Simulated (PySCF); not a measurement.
# C2H9GaS3Si: the cost of one run

Computed with PySCF 2.14.0; each step states its level. No surroundings beyond the atoms listed, unless a continuum is named. Atoms count from 0, parts from 1.

### 1 The system as given

16 atoms, charge 0, multiplicity 1; geometry: GFN2-xTB, MD frame. Parts: 1 = atoms 0–12, `C[SiH]1C[S][GaH][S]1`, charge 0; 2 = atoms 13–15, `S`, charge 0.

### 2 NMR shieldings: 375 fs

The job: settings as JSON, then the geometry in Å.

```
{"job": {"kind": "nmr", "xc": "PBE0", "basis": "pcSseg-1", "pop": false}, "charge": 0, "multiplicity": 1, "parts": [{"atoms": "0-12", "charge": 0, "multiplicity": 1}, {"atoms": "13-15", "charge": 0, "multiplicity": 1}]}
C      0.633015     0.094151     1.681239
Si    -0.655087     1.221226     0.830036
C     -2.190929     0.047309     0.662693
S     -1.882995    -1.274964    -0.608824
Ga    -0.548563    -0.106663    -2.002654
S      0.184924     1.825419    -1.077263
H      0.349626    -0.051632     2.704605
H      1.602267     0.572040     1.652750
H      0.708888    -0.942896     1.224441
H     -1.034467     2.488634     1.523814
H     -2.260245    -0.434608     1.626703
H     -3.113705     0.530948     0.438680
H     -0.761939    -0.075183    -3.532588
S      1.852950    -1.337247    -2.218060
H      2.477326    -0.149330    -2.267618
H      2.184330    -1.522816    -0.907696
```

Level: GIAO PBE0/pcSseg-1 NMR shielding, non-relativistic, gas phase.

Launch:

```console
> OMP_NUM_THREADS=1 python cluster_run.py task.json out
```

One launch serves the whole session: the jobs run in the order shown.

Q: Estimate the wall time and peak memory of this first job on 1 thread of Intel Xeon Platinum 8488C, shared host.

About 67 s, with a peak of 1.1 GiB.
